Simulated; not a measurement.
**In3C: a trial structure relaxed**

Aim: relax In3C from this start, Li3N type (P6/mmm, No. 191), and see where it ends.

Program: an electronic-structure code. Level of theory: DFT PBE, scalar-relativistic, plane waves, PAW. These are calculated values, not measurements.

4 further runs of the same task are left out: 4 set aside as unsound or not needed.

### Step 1. Starting point

Symmetry: P6/mmm, No. 191, hexagonal system. The conventional cell has a = 4.512 Å, b = 4.512 Å, c = 4.762 Å, α = 90.00°, β = 90.00°, γ = 120.00°. Around In (site symmetry 6/mmm) lie 2 C at 2.38 Å. In (site symmetry -6m2) is surrounded by 3 In at 2.61 Å and 3 C at 2.61 Å. C (site symmetry 6/mmm) is surrounded by 8 In at 2.38 to 2.61 Å.

Coordinates:

```cif
data_structure
_symmetry_space_group_name_H-M 'P6/mmm'
_symmetry_Int_Tables_number 191
_cell_length_a 4.5123
_cell_length_b 4.5123
_cell_length_c 4.7622
_cell_angle_alpha 90.000
_cell_angle_beta 90.000
_cell_angle_gamma 120.000
_cell_volume 83.97
loop_
_atom_site_label
_atom_site_type_symbol
_atom_site_symmetry_multiplicity
_atom_site_Wyckoff_symbol
_atom_site_fract_x
_atom_site_fract_y
_atom_site_fract_z
_atom_site_occupancy
In1 In 1 b 0.00000 0.00000 0.50000 1
In2 In 2 c 0.33333 0.66667 0.00000 1
C1 C 1 a 0.00000 0.00000 0.00000 1
```

### Step 2. Quick check of gap, pressure and forces

File input.yaml:

```yaml
crystal:
  lattice:
    - [4.5122776597, 0.0, 0.0]
    - [-2.2561388299, 3.9077470823, 0.0]
    - [0.0, 0.0, 4.762240826]
  atoms:
    - { symbol: In, position: [0.0, 0.0, 0.5] }
    - { symbol: In, position: [0.3333333333, 0.6666666667, 0.0] }
    - { symbol: In, position: [0.6666666667, 0.3333333333, 0.0] }
    - { symbol: C, position: [0.0, 0.0, 0.0] }
basis:
  ecutwfc: 420
kpoints:
  mp_grid: { grid: [6, 6, 4] }
hamiltonian:
  xc: pbe
scf:
  occupations: { method: gaussian, width: 0.1 }
  lower_state_search: "off"
output:
  forces: true
  stress: true
  eigenvalues: true
```

Launch:

```
> dft run input.yaml --threads 1 --pin off --max-ram 2560MiB --backend cpu --events-out ev --progress --plain --runs-dir out
```

The program printed (excerpt; [...] marks lines left out):

```text
Warning: RAYON_NUM_THREADS=1 ignored (pool sized by the plan → 1); use --threads N
[...]
Pseudopotentials: kind: paw
Pseudopotential: In, paw, valence charge 13, recommended cutoff 420 eV (normal), In.paw
Pseudopotential: C, paw, valence charge 4, recommended cutoff 420 eV (normal), C.paw
Functional definition: PBE
[...]
Crystal: 4 atoms, lattice volume = 83.972 Å³
Basis set: ecut = 420 eV, 1629 PW (Γ), exchange–correlation on 64×64×64 points (8 copies of the dense FFT grid, shifted against one another)
Bands: 26, of which v1, the nominal top of the filled ones, is band 22 counted from 1 (21 counted from 0)
Symmetry: 24 space group operations
Space group: P6/mmm (ITA 191), of the structure as read, at distance tolerance 4.4e-5 Å
k-points: 21 of 144
[...]
SCF iter   1: F=—  HF=-17038.801210 eV  |F-HF|=—  |Δ(HF+E_count)|=         —  Δρ=3.01e-3  dr2=1.22e-2  ethr=1.77e-3  ⟨swp⟩=6.0  Hψ=2291  notcnv=0
[...]
SCF iter   7: F=-17038.798812 eV  HF=-17038.798812 eV  |F-HF|=5.02e-9  |Δ(HF+E_count)|=   2.43e-7  Δρ=4.93e-6  dr2=2.46e-8  ethr=2.33e-10  ⟨swp⟩=4.1  Hψ=2283  notcnv=0
[...]
SCF converged after 7 iterations
Free energy (F): -17038.798812 eV
[...]
E sigma→0 (E₀):  -17038.792274 eV
Entropy (-TS):   -0.013077 eV (-3.269 meV/atom)
Fermi energy:    10.724899 eV
[...]
--- Forces (eV/Å), atoms counted from 1 ---
  atom   1  In    -0.00000000     0.00000000     0.00000000
  atom   2  In     0.00000000     0.00000000     0.00000000
  atom   3  In    -0.00000000    -0.00000000     0.00000000
  atom   4  C      0.00000000    -0.00000000     0.00000000
[...]
--- Stress (GPa, compression-positive) ---
       20.783328      -0.000000       0.000000
        0.000000      20.783328       0.000000
        0.000000       0.000000      -0.769940
  P = ⅓ Tr σ = 13.5989 GPa (135.989 kbar)
--- Band table (eV; the first three rows and the last of 21) ---
  k-point 0: bands = ["-5.1543", "-4.7518", "-4.7518", "-4.6479", "-4.6479", "-4.4276", "-4.4276", "-4.2532", "-4.2381", "-4.2381", "-4.1532", "-4.1532", "-4.0281", "-3.9673", "-3.9673", "-1.4632", "5.5531", "6.0855", "7.5931", "8.0392", "8.0392", "10.8185", "10.8185", "12.0856", [...]
[...]
```

It took 7.2 s on 1 thread of AMD EPYC (Zen 3), shared host; peak memory 0.36 GiB.

The probe gives pressure 13.6 GPa, largest force 0.00 eV/Å, gap on this mesh none (metal). Stress or forces are large, so a loose relaxation on a coarse mesh comes first.

### Step 3. Rough relaxation on the coarse mesh

Edit input.yaml of step 2 so:

```diff
@@ -23 +23,6 @@
   eigenvalues: true
+relax:
+  adjacent_minimum: "off"
+  f_tol: 0.04
+  max_steps: 70
+  cell: { stress_tol: 0.4 }
```

Launch:

```
> dft run input.yaml --threads 1 --pin off --max-ram 2560MiB --backend cpu --events-out ev --progress --plain --runs-dir out
```

The program printed:

```text
Warning: RAYON_NUM_THREADS=1 ignored (pool sized by the plan → 1); use --threads N
Engine: dft, x86_64-unknown-linux-gnu
[... 4 set-up lines as earlier in the session ...]
  parameter kappa = 0.804
  parameter beta = 0.06672455060314922
  exchange = pbe_x(kappa = kappa, mu = beta*pi^2/3)
  correlation = pbe_c(beta = beta)
Crystal: 4 atoms, lattice volume = 83.972 Å³
Basis set: ecut = 420 eV, 1629 PW (Γ), exchange–correlation on 64×64×64 points (8 copies of the dense FFT grid, shifted against one another)
Bands: 26, of which v1, the nominal top of the filled ones, is band 22 counted from 1 (21 counted from 0)
[... 2 set-up lines as earlier in the session ...]
k-points: 21 of 144
Non-local potential: In, projectors of the file, l = 0: 2, l = 1: 2, l = 2: 2, l = 3: 2
Non-local potential: C, projectors of the file, l = 0: 2, l = 1: 2, l = 2: 1
PAW form: soft (Blöchl's): semilocal exchange-correlation on the pseudo side does not see the compensation charge
PAW one-centre angular grid: In, 590 points (default); XC on 64 Gauss nodes
PAW one-centre angular grid: C, 110 points (default); XC on 64 Gauss nodes
Initial density: superposition of atomic densities (neutral atoms: chi_scale 0, normalization atom), corrected by the library's trained network
Initial wavefunctions: pseudopotential atomic-orbital guess
Functional: x = pbe(κ = 0.804, μ = 0.2195149727645171), c = pbe(β = 0.06672455060314922)
SCF iter   1: F=—  HF=-17038.801210 eV  |F-HF|=—  |Δ(HF+E_count)|=         —  Δρ=3.01e-3  dr2=1.22e-2  ethr=1.77e-3  ⟨swp⟩=6.0  Hψ=2291  notcnv=0
preconditioner: auto → Kerker (q_TF=auto, 2.440 Å⁻¹)  [metal: Δε(μ)=0.057 eV  Ē_g=14.102 eV  σ=0.100 eV  W_gap=0.30  n_scr=20 (ndim 8)  ℏωp=26.6 eV  f_vac=0.000  D(μ)=2.54/eV (n_scr^D=20)]
SCF iter   2: F=—  HF=-17038.799561 eV  |F-HF|=—  |Δ(HF+E_count)|=   1.65e-3  Δρ=1.91e-3  dr2=4.02e-3  ethr=2.85e-5  ⟨swp⟩=1.4  Hψ=744  notcnv=0
SCF iter   3: F=—  HF=-17038.798975 eV  |F-HF|=—  |Δ(HF+E_count)|=   5.86e-4  Δρ=6.16e-4  dr2=9.25e-4  ethr=9.34e-6  ⟨swp⟩=2.0  Hψ=591  notcnv=0
SCF iter   4: F=—  HF=-17038.798833 eV  |F-HF|=—  |Δ(HF+E_count)|=   1.42e-4  Δρ=2.46e-4  dr2=1.30e-4  ethr=2.15e-6  ⟨swp⟩=1.9  Hψ=590  notcnv=0
SCF iter   5: F=—  HF=-17038.798815 eV  |F-HF|=—  |Δ(HF+E_count)|=   1.79e-5  Δρ=9.82e-5  dr2=2.06e-5  ethr=3.03e-7  ⟨swp⟩=2.2  Hψ=798  notcnv=0
SCF iter   6: F=—  HF=-17038.798813 eV  |F-HF|=—  |Δ(HF+E_count)|=   2.63e-6  Δρ=2.96e-5  dr2=1.32e-6  ethr=4.80e-8  ⟨swp⟩=2.0  Hψ=640  notcnv=0
SCF iter   7: F=-17038.798812 eV  HF=-17038.798812 eV  |F-HF|=4.94e-9  |Δ(HF+E_count)|=   2.43e-7  Δρ=4.93e-6  dr2=2.46e-8  ethr=2.33e-10  ⟨swp⟩=4.1  Hψ=2283  notcnv=0
SCF 1 converged in 7 iterations: F = -17038.798812 eV  dr2 = 2.46e-8
relax step   1: F+E_penalty+E_count = -17038.79881234 eV  Δ(F+E_penalty+E_count) = +0.000e0 eV  max|allowed force component| = 1.758e-16 eV/Å  Δτ_max = 0.0000 Å  P = +13.599 GPa  Ω = 83.972 Å³  (7 SCF iters, dr2 threshold 1.00e-7 eV, accepted)
Crystal: 4 atoms, lattice volume = 92.177 Å³
Basis set: ecut = 420 eV, 1797 PW (Γ), exchange–correlation on 64×64×64 points (8 copies of the dense FFT grid, shifted against one another)
Initial density: handed on by an earlier stage of this run
Initial wavefunctions: those handed on with the density
iter 1 solved again at ethr=4.86e-4 eV; its pass at ethr=3.10e-3 eV (dr2=2.09e-1 eV) is discarded
SCF iter   1: F=—  HF=-17039.563113 eV  |F-HF|=—  |Δ(HF+E_count)|=         —  Δρ=1.03e-2  dr2=2.08e-1  ethr=4.86e-4  ⟨swp⟩=1.0  Hψ=3331  notcnv=0
preconditioner: auto → Kerker (q_TF=auto, 2.403 Å⁻¹)  [metal: Δε(μ)=0.075 eV  Ē_g=13.838 eV  σ=0.100 eV  W_gap=0.37  n_scr=20 (ndim 8)  ℏωp=25.4 eV  f_vac=0.000  D(μ)=1.71/eV (n_scr^D=8)]
SCF iter   2: F=—  HF=-17039.525112 eV  |F-HF|=—  |Δ(HF+E_count)|=   3.80e-2  Δρ=2.20e-3  dr2=8.76e-3  ethr=4.84e-4  ⟨swp⟩=2.0  Hψ=733  notcnv=0
SCF iter   3: F=—  HF=-17039.523679 eV  |F-HF|=—  |Δ(HF+E_count)|=   1.43e-3  Δρ=1.40e-3  dr2=3.02e-3  ethr=2.04e-5  ⟨swp⟩=1.5  Hψ=567  notcnv=0
SCF iter   4: F=—  HF=-17039.522764 eV  |F-HF|=—  |Δ(HF+E_count)|=   9.15e-4  Δρ=2.80e-4  dr2=2.28e-4  ethr=7.03e-6  ⟨swp⟩=2.1  Hψ=692  notcnv=0
SCF iter   5: F=—  HF=-17039.522711 eV  |F-HF|=—  |Δ(HF+E_count)|=   5.30e-5  Δρ=1.48e-4  dr2=2.14e-5  ethr=5.31e-7  ⟨swp⟩=2.9  Hψ=955  notcnv=0
SCF iter   6: F=—  HF=-17039.522707 eV  |F-HF|=—  |Δ(HF+E_count)|=   3.91e-6  Δρ=5.25e-5  dr2=3.29e-6  ethr=4.98e-8  ⟨swp⟩=2.8  Hψ=997  notcnv=0
SCF iter   7: F=-17039.522708 eV  HF=-17039.522708 eV  |F-HF|=2.50e-8  |Δ(HF+E_count)|=   5.57e-7  Δρ=1.31e-5  dr2=2.60e-7  ethr=9.30e-10  ⟨swp⟩=3.6  Hψ=1936  notcnv=0
SCF 2 converged in 7 iterations: F = -17039.522708 eV  dr2 = 2.60e-7
relax step   2: F+E_penalty+E_count = -17039.52270761 eV  Δ(F+E_penalty+E_count) = -7.239e-1 eV  max|allowed force component| = 2.591e-16 eV/Å  Δτ_max = 0.0000 Å  P = +4.031 GPa  Ω = 92.177 Å³  energy of the carried Pulay correction = -5.182e-3 eV  (7 SCF iters, dr2 threshold 4.00e-7 eV, accepted)
Crystal: 4 atoms, lattice volume = 96.402 Å³
Basis set: ecut = 420 eV, 1881 PW (Γ), exchange–correlation on 64×64×64 points (8 copies of the dense FFT grid, shifted against one another)
iter 1 solved again at ethr=8.01e-5 eV; its pass at ethr=3.10e-3 eV (dr2=3.45e-2 eV) is discarded
SCF iter   1: F=—  HF=-17039.827711 eV  |F-HF|=—  |Δ(HF+E_count)|=         —  Δρ=3.93e-3  dr2=3.41e-2  ethr=8.01e-5  ⟨swp⟩=1.3  Hψ=3212  notcnv=0
preconditioner: auto → Kerker (q_TF=auto, 2.385 Å⁻¹)  [metal: Δε(μ)=0.020 eV  Ē_g=13.644 eV  σ=0.100 eV  W_gap=0.11  n_scr=20 (ndim 8)  ℏωp=24.8 eV  f_vac=0.000  D(μ)=2.69/eV (n_scr^D=20)]
SCF iter   2: F=—  HF=-17039.823226 eV  |F-HF|=—  |Δ(HF+E_count)|=   4.48e-3  Δρ=2.14e-3  dr2=1.06e-2  ethr=7.92e-5  ⟨swp⟩=1.2  Hψ=550  notcnv=0
SCF iter   3: F=—  HF=-17039.821205 eV  |F-HF|=—  |Δ(HF+E_count)|=   2.02e-3  Δρ=5.04e-4  dr2=6.31e-4  ethr=2.48e-5  ⟨swp⟩=2.0  Hψ=597  notcnv=0
SCF iter   4: F=—  HF=-17039.821041 eV  |F-HF|=—  |Δ(HF+E_count)|=   1.64e-4  Δρ=1.91e-4  dr2=9.42e-5  ethr=1.47e-6  ⟨swp⟩=2.6  Hψ=868  notcnv=0
SCF iter   5: F=—  HF=-17039.821011 eV  |F-HF|=—  |Δ(HF+E_count)|=   3.01e-5  Δρ=7.86e-5  dr2=1.15e-5  ethr=2.19e-7  ⟨swp⟩=2.6  Hψ=873  notcnv=0
SCF iter   6: F=-17039.821010 eV  HF=-17039.821010 eV  |F-HF|=3.39e-8  |Δ(HF+E_count)|=   7.82e-7  Δρ=1.72e-5  dr2=3.29e-7  ethr=9.30e-10  ⟨swp⟩=4.0  Hψ=2413  notcnv=0
SCF 3 converged in 6 iterations: F = -17039.821010 eV  dr2 = 3.29e-7
relax step   3: F+E_penalty+E_count = -17039.82100976 eV  Δ(F+E_penalty+E_count) = -2.983e-1 eV  max|allowed force component| = 7.401e-17 eV/Å  Δτ_max = 0.0000 Å  P = +0.206 GPa  Ω = 96.402 Å³  energy of the carried Pulay correction = -7.670e-3 eV  (6 SCF iters, dr2 threshold 4.00e-7 eV, accepted)
[... 11 lines left out ...]
relax step   4: F+E_penalty+E_count = -17039.94037488 eV  Δ(F+E_penalty+E_count) = -1.194e-1 eV  max|allowed force component| = 6.476e-17 eV/Å  Δτ_max = 0.0000 Å  P = +1.223 GPa  Ω = 95.168 Å³  energy of the carried Pulay correction = -6.962e-3 eV  (6 SCF iters, dr2 threshold 4.00e-7 eV, accepted)
[... 12 lines left out ...]
relax step   5: F+E_penalty+E_count = -17039.94847271 eV  Δ(F+E_penalty+E_count) = -8.098e-3 eV  max|allowed force component| = 1.110e-16 eV/Å  Δτ_max = 0.0000 Å  P = +0.584 GPa  Ω = 96.481 Å³  energy of the carried Pulay correction = -7.721e-3 eV  (6 SCF iters, dr2 threshold 4.00e-7 eV, accepted)
[... 11 lines left out ...]
relax step   6: F+E_penalty+E_count = -17039.95024093 eV  Δ(F+E_penalty+E_count) = -1.768e-3 eV  max|allowed force component| = 5.089e-17 eV/Å  Δτ_max = 0.0000 Å  P = -0.032 GPa  Ω = 97.760 Å³  energy of the carried Pulay correction = -8.450e-3 eV  (6 SCF iters, dr2 threshold 4.00e-7 eV, accepted)
[... 11 lines left out ...]
relax step   7: F+E_penalty+E_count = -17039.97526354 eV  Δ(F+E_penalty+E_count) = -2.502e-2 eV  max|allowed force component| = 1.018e-16 eV/Å  Δτ_max = 0.0000 Å  P = +0.277 GPa  Ω = 97.760 Å³  stress off target by 4.14e-1 GPa  SCF on the basis re-selected at this cell (its energy is not comparable with the rows above)  (6 SCF iters)
[... 13 lines left out ...]
relax step   8: F+E_penalty+E_count = -17039.97602783 eV  Δ(F+E_penalty+E_count) = -7.643e-4 eV  max|allowed force component| = 9.714e-17 eV/Å  Δτ_max = 0.0000 Å  P = +0.069 GPa  Ω = 98.381 Å³  energy of the carried Pulay correction = -3.495e-4 eV  (6 SCF iters, dr2 threshold 4.00e-7 eV, accepted)
iter 1 solved again at ethr=1.07e-7 eV; its pass at ethr=3.10e-3 eV (dr2=4.59e-5 eV) is discarded
SCF iter   1: F=—  HF=-17039.976284 eV  |F-HF|=—  |Δ(HF+E_count)|=         —  Δρ=1.30e-5  dr2=4.89e-8  ethr=1.07e-7  ⟨swp⟩=3.3  Hψ=3841  notcnv=0
preconditioner: auto → Kerker (q_TF=auto, 2.377 Å⁻¹)  [metal: Δε(μ)=0.077 eV  Ē_g=13.582 eV  σ=0.100 eV  W_gap=0.41  n_scr=20 (ndim 8)  ℏωp=24.5 eV  f_vac=0.000  D(μ)=2.71/eV (n_scr^D=20)]
SCF iter   2: F=—  HF=-17039.976282 eV  |F-HF|=—  |Δ(HF+E_count)|=   1.79e-6  Δρ=6.68e-6  dr2=1.16e-8  ethr=1.14e-10  ⟨swp⟩=2.1  Hψ=995  notcnv=0
iter 3 did not close the SCF: its close was put off for the readings that it lacked (scf_convergence_deferred on its scf_iter line)
SCF iter   3: F=-17039.976282 eV  HF=-17039.976282 eV  |F-HF|=1.24e-10  |Δ(HF+E_count)|=   2.00e-8  Δρ=1.08e-6  dr2=7.53e-10  ethr=2.70e-11  ⟨swp⟩=2.8  Hψ=989  notcnv=0
iter 4 did not close the SCF: its close was put off for the readings that it lacked (scf_convergence_deferred on its scf_iter line)
SCF iter   4: F=-17039.976282 eV  HF=-17039.976282 eV  |F-HF|=5.82e-11  |Δ(HF+E_count)|=  3.42e-10  Δρ=2.06e-7  dr2=1.31e-10  ethr=1.75e-12  ⟨swp⟩=2.0  Hψ=699  notcnv=0
iter 5 did not close the SCF: its close was put off for the readings that it lacked (scf_convergence_deferred on its scf_iter line)
SCF iter   5: F=-17039.976282 eV  HF=-17039.976282 eV  |F-HF|=3.64e-12  |Δ(HF+E_count)|=  2.55e-11  Δρ=1.01e-7  dr2=2.46e-11  ethr=1.00e-12  ⟨swp⟩=1.0  Hψ=546  notcnv=0
iter 6 did not close the SCF: its close was put off for the readings that it lacked (scf_convergence_deferred on its scf_iter line)
SCF iter   6: F=-17039.976282 eV  HF=-17039.976282 eV  |F-HF|=7.28e-12  |Δ(HF+E_count)|=  3.64e-12  Δρ=2.22e-8  dr2=4.87e-13  ethr=1.00e-12  ⟨swp⟩=1.0  Hψ=546  notcnv=0
SCF iter   7: F=-17039.976282 eV  HF=-17039.976282 eV  |F-HF|=0.00e0  |Δ(HF+E_count)|=  3.64e-12  Δρ=7.56e-9  dr2=3.93e-14  ethr=1.00e-12  ⟨swp⟩=1.0  Hψ=1176  notcnv=0
SCF 9 converged in 7 iterations: F = -17039.976282 eV  dr2 = 3.93e-14
relax step   9: F+E_penalty+E_count = -17039.97628191 eV  Δ(F+E_penalty+E_count) = -2.541e-4 eV  max|allowed force component| = 9.252e-17 eV/Å  Δτ_max = 0.0000 Å  P = +0.068 GPa  Ω = 98.381 Å³  stress off target by 7.08e-2 GPa  SCF on the basis re-selected at this cell (its energy is not comparable with the rows above)  (7 SCF iters)
basis re-selected at this cell: Δ(F+E_penalty+E_count) = -2.541e-4 eV, ΔP = -0.001 GPa vs the last step (what re-selecting the basis moved, of the pressure what is left beyond the Pulay correction that the steps carried, after the strain that the cell walked since its last selection, with what the two solves' SCF thresholds leave and, on support functions, any second-order correction that the steps lacked; it is no measure of the basis error at this ecutwfc). This SCF's stress stands 7.08e-2 GPa from its target on what of the cell is left free (relax.cell.stress_tol is 4.00e-1 GPa) and its largest allowed force component is 9.25e-17 eV/Å (relax.f_tol is 4.00e-2 eV/Å): within both
SCF converged after 7 iterations
Free energy (F): -17039.976282 eV
Harris-Foulkes:  -17039.976282 eV  (|F-HF|=0.00e0)
Internal energy: -17039.962721 eV  (E = F + TS)
E sigma→0 (E₀):  -17039.969501 eV
Entropy (-TS):   -0.013561 eV (-3.390 meV/atom)
Fermi energy:    8.324758 eV
--- Per-component energies (eV) ---
  E_band       = -137.744955
  E_kinetic    = 802.532672
  E_local      = -3747.434895  (includes V_loc(G=0)·N_el)
  E_nonlocal   = 1127.219592
  E_hartree    = 1468.941955
  E_xc         = -692.378190
  E_vxc        = -354.621594  (∫ρ·V_xc dr)
  E_paw        = -12555.326625  (= ΣΔE_a)
  E_vpaw       = -903.324720  (= ΣTr[D̂ρ^β])
  E_aug_tail   = 0.000081  (compensation charges beyond the density's cutoff)
  E_ewald      = -3443.517310
  E_smearing   = -0.013561  (= −TS)
  E_closure    = 0.000000  (closes the sum)
  Σ components = -17039.976282   (vs F -17039.976282, Δ=0.00e0)
--- Forces (eV/Å), atoms counted from 1 ---
  atom   1  In    -0.00000000    -0.00000000     0.00000000
  atom   2  In     0.00000000    -0.00000000     0.00000000
  atom   3  In    -0.00000000     0.00000000    -0.00000000
  atom   4  C     -0.00000000    -0.00000000     0.00000000
  max |Σ_I F_I| component: 4.21e-30 eV/Å
--- Stress (GPa, compression-positive) ---
        0.070832       0.000000       0.000000
       -0.000000       0.070832      -0.000000
        0.000000      -0.000000       0.061694
  P = ⅓ Tr σ = 0.0678 GPa (0.678 kbar)
--- Band table (eV; the first three rows and the last of 21) ---
  k-point 0: bands = ["-6.8387", "-6.3703", "-6.3703", "-6.3597", "-6.3050", "-6.3050", "-6.2709", "-6.2709", "-6.2548", "-6.2548", "-6.1819", "-6.1819", "-6.0475", "-6.0448", "-6.0448", "-2.5742", "2.8389", "4.6971", "5.8068", "5.8068", "7.0206", "7.7220", "8.2801", "8.2801", "10.3836", "12.5706"]
  k-point 1: bands = ["-6.6936", "-6.3702", "-6.3702", "-6.3663", "-6.3630", "-6.3630", "-6.3091", "-6.3091", "-6.2160", "-6.2160", "-6.1351", "-6.1351", "-6.0547", "-6.0547", "-6.0345", "-2.5090", "2.4562", "3.2429", "6.1783", "6.1783", "8.0526", "8.5202", "8.5202", "8.6908", "10.6584", "11.5082"]
  k-point 2: bands = ["-6.4828", "-6.4291", "-6.3942", "-6.3942", "-6.3694", "-6.3694", "-6.3447", "-6.3447", "-6.1886", "-6.1886", "-6.0990", "-6.0990", "-6.0723", "-6.0723", "-6.0214", "-2.4350", "1.5951", "3.0954", "6.6697", "6.6697", "8.2293", "8.5426", "8.8090", "8.8090", "10.4666", "10.4666"]
  k-point 20: bands = ["-6.6362", "-6.4833", "-6.4153", "-6.4153", "-6.3585", "-6.2787", "-6.2787", "-6.2577", "-6.2577", "-6.2000", "-6.2000", "-6.0641", "-6.0431", "-6.0431", "-5.8925", "-1.9728", "2.3750", "2.8137", "2.8137", "6.8274", "6.8274", "8.7439", "8.7439", "8.8308", "12.0098", "13.4934"]
--- Relaxed structure (7 steps of the walk, 7 accepted, 2 SCFs on fresh bases) ---
  F+E_penalty+E_count = -17039.97628191 eV   max|allowed force component| = 9.252e-17 eV/Å   (the final SCF, on the basis selected at the relaxed cell)
  cell:  # Å, volume = 98.3805 Å³
    - [5.0840743655777985, 3.252554059868978e-11, 0.0]
    - [-2.5420371828170674, 4.402937555303364, 0.0]
    - [0.0, 0.0, 4.394957471166643]
  atoms:
    - { symbol: In, position: [-2.0641343632187838e-34, 7.623760750319905e-35, 0.5] }
    - { symbol: In, position: [0.3333333333333334, 0.6666666666666669, 0.0] }
    - { symbol: In, position: [0.6666666666666669, 0.33333333333333337, 0.0] }
    - { symbol: C, position: [-2.7208980094361845e-34, -4.800145657311819e-35, 0.0] }
```

It took 72 s on 1 thread of AMD EPYC (Zen 3), shared host; peak memory 0.39 GiB.

The steps of the relaxation:

```
step  E - E(step 1) (eV/cell)  largest force component (eV/Å)  pressure (GPa)  volume (Å³)
   1                   0.0000                          0.0000           13.60        83.97
   2                  -0.7239                          0.0000            4.03        92.18
   3                  -1.0222                          0.0000            0.21        96.40
   4                  -1.1416                          0.0000            1.22        95.17
   5                  -1.1497                          0.0000            0.58        96.48
   6                  -1.1514                          0.0000           -0.03        97.76
   7                  -1.1765                          0.0000            0.28        97.76
   8                  -1.1772                          0.0000            0.07        98.38
   9                  -1.1775                          0.0000            0.07        98.38
```

Step 1 is the start. Steps 7, 9 each repeat the geometry before them on a plane-wave basis chosen anew, so the energy can jump there without any move.

|  | before | after | change |
| --- | --- | --- | --- |
| a (Å) | 4.512 | 5.084 | +12.7 % |
| b (Å) | 4.512 | 5.084 | +12.7 % |
| c (Å) | 4.762 | 4.395 | -7.7 % |
| volume (Å³/atom) | 20.99 | 24.60 | +17.2 % |
| shortest distance (Å) | 2.381 | 2.197 | -7.7 % |
| space group (0.01 Å) | P6/mmm | P6/mmm | same |


The run keeps the 24 symmetry operations of the start, so it could not have lowered the symmetry.

(Part 1 of 2 ends here.)
